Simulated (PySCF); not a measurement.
# C2H9BOSi: core binding energies at several levels of theory, part 3 of 3

PySCF 2.14.0. Atoms count from 0. Earlier steps stand in the parts before.

### Step 9. X-ray photoelectron lines: SCAN, X2C

Job settings and geometry (Å):

```
{"job": {"kind": "xps", "basis": "def2-TZVP"}, "charge": 0, "multiplicity": 1}
C     -1.944654    -0.056138    -0.210562
B     -1.140817     1.207564     0.275066
O      0.044242     1.130096     0.923038
C      0.715560    -0.076992     1.221095
Si     2.050426    -0.456575    -0.080507
H     -2.855432     0.213346    -0.762394
H     -2.247973    -0.679510     0.649949
H     -1.330962    -0.704933    -0.859143
H     -1.531788     2.343858     0.110782
H      1.201894     0.039686     2.204126
H      0.017800    -0.928226     1.309928
H      3.030621     0.666286    -0.145064
H      1.412898    -0.629681    -1.420520
H      2.757659    -1.717908     0.300081
```

With the program's defaults for keys left out, this is: delta-SCF UKS SCAN, def2-TZVP on the ionised atom, pcseg-1 elsewhere, spin-free X2C.

Output:

```text
ground state, core basis on atom 0 (C), 136 functions
  cycle   1  E = -471.64790757  |g| = 6.19e-01
  cycle   2  E = -471.48306447  |g| = 1.09e+00
  cycle   3  E = -471.72544514  |g| = 2.00e-01
  cycle   4  E = -471.73390006  |g| = 4.25e-02
  cycle   5  E = -471.73434408  |g| = 8.26e-03
  cycle   6  E = -471.73435950  |g| = 2.28e-03
  cycle   7  E = -471.73436104  |g| = 1.18e-03
  cycle   8  E = -471.73436140  |g| = 3.19e-04
  E(ground) = -471.77443251 Eh
hole in C 1s of atom 0
  cycle   1  E = -460.51697670  |g| = 1.46e+00
  cycle   2  E = -460.05073234  |g| = 1.54e+00
  cycle   3  E = -460.97190984  |g| = 4.47e-01
  cycle   4  E = -460.99835596  |g| = 3.84e-01
  cycle   5  E = -461.05690438  |g| = 3.24e-02
  cycle   6  E = -461.05734482  |g| = 9.29e-03
  cycle   7  E = -461.05738419  |g| = 4.67e-03
  cycle   8  E = -461.05739815  |g| = 1.28e-03
  cycle   9  E = -461.05739920  |g| = 4.46e-04
  E(ion) = -461.09552318 Eh   <S^2> = 0.7645   hole on atom = 1.000   binding energy = 290.588 eV
ground state, core basis on atom 1 (B), 136 functions
  cycle   1  E = -471.73214341  |g| = 3.26e-02
  cycle   2  E = -471.73199132  |g| = 3.83e-02
  cycle   3  E = -471.73233384  |g| = 1.09e-02
  cycle   4  E = -471.73235501  |g| = 3.65e-03
  cycle   5  E = -471.73235871  |g| = 4.14e-04
  E(ground) = -471.77294547 Eh
hole in B 1s of atom 1
  cycle   1  E = -464.11957609  |g| = 1.14e+00
  cycle   2  E = -462.06848153  |g| = 1.71e+00
  cycle   3  E = -464.29166616  |g| = 5.54e-01
  cycle   4  E = -464.47968533  |g| = 2.48e-01
  cycle   5  E = -464.48393669  |g| = 2.57e-01
  cycle   6  E = -464.51025529  |g| = 3.30e-02
  cycle   7  E = -464.51092505  |g| = 1.73e-02
  cycle   8  E = -464.51115467  |g| = 7.04e-03
  cycle   9  E = -464.51124870  |g| = 5.30e-03
  cycle  10  E = -464.51130809  |g| = 3.47e-03
  cycle  11  E = -464.51133402  |g| = 1.77e-03
  cycle  12  E = -464.51133800  |g| = 4.34e-04
  E(ion) = -464.55191737 Eh   <S^2> = 0.8212   hole on atom = 1.000   binding energy = 196.494 eV
ground state, core basis on atom 2 (O), 136 functions
  cycle   1  E = -471.76120686  |g| = 5.76e-02
  cycle   2  E = -471.75928591  |g| = 1.17e-01
  cycle   3  E = -471.76174426  |g| = 6.17e-03
  cycle   4  E = -471.76175303  |g| = 1.59e-03
  cycle   5  E = -471.76175328  |g| = 5.15e-04
  cycle   6  E = -471.76175164  |g| = 9.30e-05
  E(ground) = -471.79931365 Eh
hole in O 1s of atom 2
  cycle   1  E = -451.13830143  |g| = 2.14e+00
  cycle   2  E = -450.49306509  |g| = 2.08e+00
  cycle   3  E = -451.82964619  |g| = 5.26e-01
  cycle   4  E = -451.92600634  |g| = 1.76e-01
  cycle   5  E = -451.94159061  |g| = 6.35e-02
  cycle   6  E = -451.94342835  |g| = 6.74e-03
  cycle   7  E = -451.94345409  |g| = 3.11e-03
  cycle   8  E = -451.94346097  |g| = 1.25e-03
  cycle   9  E = -451.94346045  |g| = 3.33e-04
  E(ion) = -451.98166426 Eh   <S^2> = 0.7615   hole on atom = 1.000   binding energy = 539.266 eV
ground state, core basis on atom 3 (C), 136 functions
  cycle   1  E = -471.73746903  |g| = 8.10e-02
  cycle   2  E = -471.73360024  |g| = 1.63e-01
  cycle   3  E = -471.73865865  |g| = 4.77e-03
  cycle   4  E = -471.73866405  |g| = 1.47e-03
  cycle   5  E = -471.73866687  |g| = 4.65e-04
  E(ground) = -471.77798116 Eh
hole in C 1s of atom 3
  cycle   1  E = -460.44148028  |g| = 1.47e+00
  cycle   2  E = -458.67101079  |g| = 2.21e+00
  cycle   3  E = -460.80063686  |g| = 6.40e-01
  cycle   4  E = -460.92443185  |g| = 4.37e-01
  cycle   5  E = -460.99172454  |g| = 1.11e-01
  cycle   6  E = -460.99645079  |g| = 3.10e-02
  cycle   7  E = -460.99699379  |g| = 5.77e-03
  cycle   8  E = -460.99702032  |g| = 3.09e-03
  cycle   9  E = -460.99702972  |g| = 1.56e-03
  cycle  10  E = -460.99703241  |g| = 6.39e-04
  cycle  11  E = -460.99703232  |g| = 1.46e-04
  E(ion) = -461.03581721 Eh   <S^2> = 0.7727   hole on atom = 1.000   binding energy = 292.309 eV
ground state, core basis on atom 4 (Si), 138 functions
  cycle   1  E = -471.76070197  |g| = 4.09e-02
  cycle   2  E = -471.76069053  |g| = 3.09e-02
  cycle   3  E = -471.76080391  |g| = 1.42e-02
  cycle   4  E = -471.76084189  |g| = 2.30e-03
  cycle   5  E = -471.76084167  |g| = 7.69e-04
  cycle   6  E = -471.76084280  |g| = 2.09e-04
  E(ground) = -471.75943213 Eh
hole in Si 1s of atom 4
  cycle   1  E = -402.81360244  |g| = 2.95e+00
  cycle   2  E = -402.85667653  |g| = 1.69e+00
  cycle   3  E = -403.51677814  |g| = 5.90e-01
  cycle   4  E = -403.72482797  |g| = 2.38e-01
  cycle   5  E = -403.73948893  |g| = 1.44e-01
  cycle   6  E = -403.74802276  |g| = 1.42e-02
  cycle   7  E = -403.74810954  |g| = 6.60e-03
  cycle   8  E = -403.74813208  |g| = 1.76e-03
  cycle   9  E = -403.74813492  |g| = 5.09e-04
  cycle  10  E = -403.74813512  |g| = 2.98e-04
  E(ion) = -403.75522914 Eh   <S^2> = 0.7523   hole on atom = 1.000   binding energy = 1850.489 eV
hole in Si 2p of atom 4
  cycle   1  E = -467.48668466  |g| = 1.18e+00
  cycle   2  E = -467.41532080  |g| = 9.42e-01
  cycle   3  E = -467.76452722  |g| = 2.51e-01
  cycle   4  E = -467.79405532  |g| = 1.35e-01
  cycle   5  E = -467.80025566  |g| = 4.53e-02
  cycle   6  E = -467.80115782  |g| = 8.05e-03
  cycle   7  E = -467.80119335  |g| = 2.01e-03
  cycle   8  E = -467.80119441  |g| = 7.80e-04
  cycle   9  E = -467.80119511  |g| = 2.17e-04
  E(ion) = -467.81317341 Eh   <S^2> = 0.7519   hole on atom = 1.003   binding energy = 107.383 eV
  2p3/2 = 107.175 eV   2p1/2 = 107.785 eV
```

Wall time 59 s (1 thread of Arm Neoverse N1, shared host); peak memory 0.55 GiB.

Binding energies by hole, beside the orbital energy of the ground state; the difference holds orbital relaxation and, for a density functional, its self-interaction error:

```csv
hole,stands for,environment,ΔSCF (eV; 2p as the shell's mean),−ε (eV),⟨S²⟩
C1s on C0,C0,methyl carbon bonded to B,290.59,272.9,0.765
B1s on B1,B1,"boron bonded to C, O, H",196.49,180.2,0.821
O1s on O2,O2,"oxygen bonded to C, B",539.27,517.2,0.762
C1s on C3,C3,sp3 CH2 bonded to O and Si,292.31,275.0,0.773
Si1s on Si4,Si4,"silicon bonded to C, 3 H",1850.49,1794.4,0.752
Si2p on Si4,Si4,"silicon bonded to C, 3 H",107.38,96.4,0.752
```

With the spin-orbit splitting: Si4 2p3/2 107.17, 2p1/2 107.79 eV. The table gives each 2p level as the mean over the whole 2p shell (two parts 2p3/2, one part 2p1/2), which differs a little from the single hole in the log.

### Step 10. Core holes by ΔSCF: SCAN, non-relativistic

Same as in step 9 but for these lines:

```diff
@@ -1,2 +1,2 @@
-{"job": {"kind": "xps", "basis": "def2-TZVP"}, "charge": 0, "multiplicity": 1}
+{"job": {"kind": "xps", "x2c": false}, "charge": 0, "multiplicity": 1}
 C     -1.944654    -0.056138    -0.210562
```

Method: delta-SCF UKS SCAN, pcX-2 on the ionised atom, pcseg-1 elsewhere, non-relativistic.

Output:

```text
ground state, core basis on atom 0 (C), 150 functions
  cycle   1  E = -471.01321823  |g| = 6.18e-01
  cycle   2  E = -470.85346994  |g| = 1.07e+00
  cycle   3  E = -471.08988524  |g| = 1.99e-01
  cycle   4  E = -471.09813091  |g| = 4.61e-02
  cycle   5  E = -471.09862919  |g| = 8.24e-03
  cycle   6  E = -471.09864518  |g| = 2.32e-03
  cycle   7  E = -471.09864517  |g| = 1.19e-03
  cycle   8  E = -471.09864610  |g| = 3.15e-04
  E(ground) = -471.13836710 Eh
hole in C 1s of atom 0
  cycle   1  E = -459.88345242  |g| = 1.50e+00
  cycle   2  E = -459.37349351  |g| = 1.70e+00
  cycle   3  E = -460.37440905  |g| = 4.03e-01
  cycle   4  E = -460.37660666  |g| = 3.96e-01
  cycle   5  E = -460.43910227  |g| = 4.23e-02
  cycle   6  E = -460.43971646  |g| = 8.66e-03
  cycle   7  E = -460.43973052  |g| = 7.34e-03
  cycle   8  E = -460.43976086  |g| = 1.31e-03
  cycle   9  E = -460.43976236  |g| = 5.60e-04
  cycle  10  E = -460.43976223  |g| = 2.30e-04
  E(ion) = -460.47786196 Eh   <S^2> = 0.7659   hole on atom = 1.000   binding energy = 290.087 eV
ground state, core basis on atom 1 (B), 150 functions
  cycle   1  E = -471.09494484  |g| = 4.25e-02
  cycle   2  E = -471.09475923  |g| = 4.04e-02
  cycle   3  E = -471.09506525  |g| = 1.95e-02
  cycle   4  E = -471.09513074  |g| = 7.07e-03
  cycle   5  E = -471.09514193  |g| = 6.52e-04
  cycle   6  E = -471.09514104  |g| = 1.93e-04
  E(ground) = -471.13618193 Eh
hole in B 1s of atom 1
  cycle   1  E = -463.48345101  |g| = 1.16e+00
  cycle   2  E = -461.34544335  |g| = 1.89e+00
  cycle   3  E = -463.71498764  |g| = 4.97e-01
  cycle   4  E = -463.86119263  |g| = 2.52e-01
  cycle   5  E = -463.86261862  |g| = 2.51e-01
  cycle   6  E = -463.88806503  |g| = 3.19e-02
  cycle   7  E = -463.88866192  |g| = 1.81e-02
  cycle   8  E = -463.88890600  |g| = 7.75e-03
  cycle   9  E = -463.88899174  |g| = 5.90e-03
  cycle  10  E = -463.88904948  |g| = 3.85e-03
  cycle  11  E = -463.88907620  |g| = 1.78e-03
  cycle  12  E = -463.88907772  |g| = 5.28e-04
  cycle  13  E = -463.88907747  |g| = 2.00e-04
  E(ion) = -463.92922292 Eh   <S^2> = 0.8337   hole on atom = 1.000   binding energy = 196.111 eV
ground state, core basis on atom 2 (O), 150 functions
  cycle   1  E = -471.12707614  |g| = 7.08e-02
  cycle   2  E = -471.12534996  |g| = 1.11e-01
  cycle   3  E = -471.12749935  |g| = 2.04e-02
  cycle   4  E = -471.12757068  |g| = 2.98e-03
  cycle   5  E = -471.12757041  |g| = 8.55e-04
  cycle   6  E = -471.12757102  |g| = 1.37e-04
  E(ground) = -471.16492753 Eh
hole in O 1s of atom 2
  cycle   1  E = -450.51808822  |g| = 2.22e+00
  cycle   2  E = -449.83031001  |g| = 2.32e+00
  cycle   3  E = -451.26613652  |g| = 4.56e-01
  cycle   4  E = -451.32649927  |g| = 1.90e-01
  cycle   5  E = -451.34535266  |g| = 5.72e-02
  cycle   6  E = -451.34681249  |g| = 9.17e-03
  cycle   7  E = -451.34685593  |g| = 3.17e-03
  cycle   8  E = -451.34686262  |g| = 1.27e-03
  cycle   9  E = -451.34686490  |g| = 3.87e-04
  E(ion) = -451.38449777 Eh   <S^2> = 0.7622   hole on atom = 1.000   binding energy = 538.253 eV
ground state, core basis on atom 3 (C), 150 functions
  cycle   1  E = -471.10154325  |g| = 8.86e-02
  cycle   2  E = -471.09771175  |g| = 1.63e-01
  cycle   3  E = -471.10270995  |g| = 1.08e-02
  cycle   4  E = -471.10273089  |g| = 2.94e-03
  cycle   5  E = -471.10273490  |g| = 6.19e-04
  cycle   6  E = -471.10273373  |g| = 1.08e-04
  E(ground) = -471.14180049 Eh
hole in C 1s of atom 3
  cycle   1  E = -459.80787113  |g| = 1.50e+00
  cycle   2  E = -457.94959336  |g| = 2.39e+00
  cycle   3  E = -460.21549310  |g| = 5.93e-01
  cycle   4  E = -460.30420150  |g| = 4.44e-01
  cycle   5  E = -460.37421405  |g| = 1.11e-01
  cycle   6  E = -460.37886423  |g| = 2.82e-02
  cycle   7  E = -460.37929998  |g| = 6.96e-03
  cycle   8  E = -460.37933395  |g| = 3.17e-03
  cycle   9  E = -460.37934211  |g| = 1.76e-03
  cycle  10  E = -460.37934613  |g| = 6.52e-04
  cycle  11  E = -460.37934709  |g| = 1.69e-04
  E(ion) = -460.41816149 Eh   <S^2> = 0.7745   hole on atom = 1.000   binding energy = 291.805 eV
ground state, core basis on atom 4 (Si), 161 functions
  cycle   1  E = -471.13571682  |g| = 2.46e-02
  cycle   2  E = -471.13571061  |g| = 1.65e-02
  cycle   3  E = -471.13573240  |g| = 1.29e-02
  cycle   4  E = -471.13576218  |g| = 2.98e-03
  cycle   5  E = -471.13576455  |g| = 7.32e-04
  cycle   6  E = -471.13576622  |g| = 1.16e-04
  E(ground) = -471.13496069 Eh
hole in Si 1s of atom 4
  cycle   1  E = -402.37612159  |g| = 4.32e+00
  cycle   2  E = -402.46825197  |g| = 2.11e+00
  cycle   3  E = -403.12926960  |g| = 7.08e-01
  cycle   4  E = -403.37959641  |g| = 3.25e-01
  cycle   5  E = -403.41386572  |g| = 1.72e-01
  cycle   6  E = -403.42551444  |g| = 2.38e-02
  cycle   7  E = -403.42569125  |g| = 1.15e-02
  cycle   8  E = -403.42575891  |g| = 3.57e-03
  cycle   9  E = -403.42576587  |g| = 9.55e-04
  cycle  10  E = -403.42576638  |g| = 3.50e-04
  E(ion) = -403.43229856 Eh   <S^2> = 0.7526   hole on atom = 1.000   binding energy = 1842.283 eV
hole in Si 2p of atom 4
  cycle   1  E = -466.86543137  |g| = 1.22e+00
  cycle   2  E = -466.79542130  |g| = 1.03e+00
  cycle   3  E = -467.15579071  |g| = 2.32e-01
  cycle   4  E = -467.17754663  |g| = 1.42e-01
  cycle   5  E = -467.18434235  |g| = 5.04e-02
  cycle   6  E = -467.18545209  |g| = 8.49e-03
  cycle   7  E = -467.18548277  |g| = 3.79e-03
  cycle   8  E = -467.18549037  |g| = 8.99e-04
  cycle   9  E = -467.18548938  |g| = 2.18e-04
  E(ion) = -467.19667129 Eh   <S^2> = 0.7522   hole on atom = 1.002   binding energy = 107.166 eV
  2p3/2 = 106.956 eV   2p1/2 = 107.572 eV
```

Wall time 59 s (1 thread of Arm Neoverse N1, shared host); peak memory 0.62 GiB.

The holes in one table. −ε is the ground-state orbital energy:

```csv
hole,stands for,environment,ΔSCF (eV; 2p as the shell's mean),−ε (eV),⟨S²⟩
C1s on C0,C0,methyl carbon bonded to B,290.09,272.9,0.766
B1s on B1,B1,"boron bonded to C, O, H",196.11,180.2,0.834
O1s on O2,O2,"oxygen bonded to C, B",538.25,516.9,0.762
C1s on C3,C3,sp3 CH2 bonded to O and Si,291.81,275.0,0.774
Si1s on Si4,Si4,"silicon bonded to C, 3 H",1842.28,1789.2,0.753
Si2p on Si4,Si4,"silicon bonded to C, 3 H",107.16,96.3,0.752
```

With the spin-orbit splitting: Si4 2p3/2 106.96, 2p1/2 107.57 eV. The table gives each 2p level as the mean over the whole 2p shell (two parts 2p3/2, one part 2p1/2), which differs a little from the single hole in the log.

### Step 11. Summary of results

What follows sums up all 3 parts.

| quantity | value |
| --- | --- |
| point group | C1 |
| rotational constants (main isotopes) | 7.22, 2.05, 1.84 GHz |
| C1s binding energies, SCAN/pcX-2 | C3 291.91, C0 290.19 eV |
| B1s binding energies, SCAN/pcX-2 | B1 196.15 eV |
| O1s binding energies, SCAN/pcX-2 | O2 538.63 eV |
| Si1s binding energies, SCAN/pcX-2 | Si4 1846.63 eV |
| Si2p binding energies, SCAN/pcX-2 | Si4 107.12 eV |
| C1s binding energies, B3LYP/pcX-2 | C3 291.93, C0 290.29 eV |
| B1s binding energies, B3LYP/pcX-2 | B1 196.51 eV |
| O1s binding energies, B3LYP/pcX-2 | O2 538.39 eV |
| Si1s binding energies, B3LYP/pcX-2 | Si4 1845.30 eV |
| Si2p binding energies, B3LYP/pcX-2 | Si4 107.11 eV |
| C1s binding energies, PBE0/pcX-2 | C3 291.40, C0 289.74 eV |
| B1s binding energies, PBE0/pcX-2 | B1 195.83 eV |
| O1s binding energies, PBE0/pcX-2 | O2 537.93 eV |
| Si1s binding energies, PBE0/pcX-2 | Si4 1844.42 eV |
| Si2p binding energies, PBE0/pcX-2 | Si4 106.75 eV |
| C1s binding energies, PBE/pcX-2 | C3 291.00, C0 289.36 eV |
| B1s binding energies, PBE/pcX-2 | B1 195.28 eV |
| O1s binding energies, PBE/pcX-2 | O2 537.72 eV |
| Si1s binding energies, PBE/pcX-2 | Si4 1843.30 eV |
| Si2p binding energies, PBE/pcX-2 | Si4 106.45 eV |
| C1s binding energies, HF/pcX-2 | C3 291.73, C0 290.08 eV |
| O1s binding energies, HF/pcX-2 | O2 537.72 eV |
| Si1s binding energies, HF/pcX-2 | Si4 1847.47 eV |
| Si2p binding energies, HF/pcX-2 | Si4 106.51 eV |
| C1s binding energies, SCAN/pcX-1 | C3 291.92, C0 290.19 eV |
| B1s binding energies, SCAN/pcX-1 | B1 196.16 eV |
| O1s binding energies, SCAN/pcX-1 | O2 538.73 eV |
| Si1s binding energies, SCAN/pcX-1 | Si4 1846.68 eV |
| Si2p binding energies, SCAN/pcX-1 | Si4 107.26 eV |
| C1s binding energies, SCAN/def2-TZVP | C3 292.31, C0 290.59 eV |
| B1s binding energies, SCAN/def2-TZVP | B1 196.49 eV |
| O1s binding energies, SCAN/def2-TZVP | O2 539.27 eV |
| Si1s binding energies, SCAN/def2-TZVP | Si4 1850.49 eV |
| Si2p binding energies, SCAN/def2-TZVP | Si4 107.38 eV |
| C1s binding energies, SCAN/pcX-2, non-relativistic | C3 291.81, C0 290.09 eV |
| B1s binding energies, SCAN/pcX-2, non-relativistic | B1 196.11 eV |
| O1s binding energies, SCAN/pcX-2, non-relativistic | O2 538.25 eV |
| Si1s binding energies, SCAN/pcX-2, non-relativistic | Si4 1842.28 eV |
| Si2p binding energies, SCAN/pcX-2, non-relativistic | Si4 107.16 eV |

What this shows: Single values in the summary come from the first sound run of each kind (SCAN/pcX-2), which need not be the best level. The start of the PBE0/def2-SVP relaxation was shaken at random by about 0.01 Å, so part of the energy gained, and of the first lengths quoted, undoes that. Relaxing lowered the energy by 0.180 eV in 9 steps; the close pair that moved most is B1–O2, from 1.310 to 1.353 Å. At SCAN/pcX-2: The C1s levels kept as sound span 1.72 eV, from C0 (methyl carbon bonded to B) up to C3 (sp3 CH2 bonded to O and Si). At PBE0/pcX-2: C3 (sp3 CH2 bonded to O and Si) binds its C1s electron 1.66 eV more tightly than C0 (methyl carbon bonded to B). At PBE/pcX-2: C3 (sp3 CH2 bonded to O and Si) binds its C1s electron 1.64 eV more tightly than C0 (methyl carbon bonded to B). At HF/pcX-2: C3 (sp3 CH2 bonded to O and Si) binds its C1s electron 1.65 eV more tightly than C0 (methyl carbon bonded to B). At SCAN/pcX-1: The C1s levels kept as sound span 1.73 eV, from C0 (methyl carbon bonded to B) up to C3 (sp3 CH2 bonded to O and Si). At SCAN/def2-TZVP: C3 (sp3 CH2 bonded to O and Si) binds its C1s electron 1.72 eV more tightly than C0 (methyl carbon bonded to B).
